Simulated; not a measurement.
# Re2F11: the cost of one run

Program: an electronic-structure code. Level of theory: DFT PBE, plane waves, PAW, scalar-relativistic, no spin polarisation. These are calculated values, not measurements.

**1. The starting structure**

The cell holds 13 atoms (F11Re2): a = 6.434 Å, b = 6.434 Å, c = 6.356 Å, α = 90.00°, β = 90.00°, γ = 90.00°.

As a file:

```xyz
13
Lattice="6.4344 0.0000 0.0000 0.0000 6.4344 0.0000 0.0000 0.0000 6.3563" Properties=species:S:1:pos:R:3 pbc="T T T"
Re    0.0000    0.0000    0.0000
F     0.0000    0.0000    4.5313
F     0.0000    0.0000    1.8250
F     0.0000    4.5677    0.0000
F     0.0000    1.8667    0.0000
F     4.5677    0.0000    0.0000
F     1.8667    0.0000    0.0000
Re    3.2172    3.2172    3.1782
F     3.2172    3.2172    1.3531
F     3.2172    3.2172    5.0032
F     3.2172    1.3505    3.1782
F     3.2172    5.0839    3.1782
F     5.0839    3.2172    3.1782
```

**2. Run 1**

160 steps of 2 fs at constant energy, with velocities drawn for 3000 K.

The input, input.yaml:

```yaml
accuracy: low
crystal:
  lattice:
    - [6.43439, 0.0, 0.0]
    - [0.0, 6.43439, 0.0]
    - [0.0, 0.0, 6.356323]
  atoms:
    - { symbol: Re, position: [0.0, 0.0, 0.0] }
    - { symbol: F, position: [0.0, 0.0, 0.7128774] }
    - { symbol: F, position: [0.0, 0.0, 0.2871226] }
    - { symbol: F, position: [0.0, 0.7098819, 0.0] }
    - { symbol: F, position: [0.0, 0.2901181, 0.0] }
    - { symbol: F, position: [0.7098819, 0.0, 0.0] }
    - { symbol: F, position: [0.2901181, 0.0, 0.0] }
    - { symbol: Re, position: [0.5, 0.5, 0.5] }
    - { symbol: F, position: [0.5, 0.5, 0.2128774] }
    - { symbol: F, position: [0.5, 0.5, 0.7871226] }
    - { symbol: F, position: [0.5, 0.2098819, 0.5] }
    - { symbol: F, position: [0.5, 0.7901181, 0.5] }
    - { symbol: F, position: [0.7901181, 0.5, 0.5] }
basis:
  ecutwfc: 420.0
kpoints:
  mp_grid: { grid: [2, 2, 2] }
hamiltonian:
  xc: pbe
scf:
  occupations: { method: fermi_dirac, width: 0.05 }
  lower_state_search: "off"
  convergence: { dr2_threshold: 0.001 }
  max_iter: 73
md:
  timestep: 2
  n_steps: 160
  ensemble: nve
  temperature: 3000.0
  initial_velocities: maxwell_boltzmann
  seed: 881439
```

Run with:

```sh
dft run input.yaml --threads 1 --pin off --max-ram 3072MiB --backend cpu --events-out ev --progress --plain --runs-dir out
```

What time and memory should one allow on 1 thread of Arm Neoverse V2, shared host?

About 11 min, with a peak of 0.55 GiB.
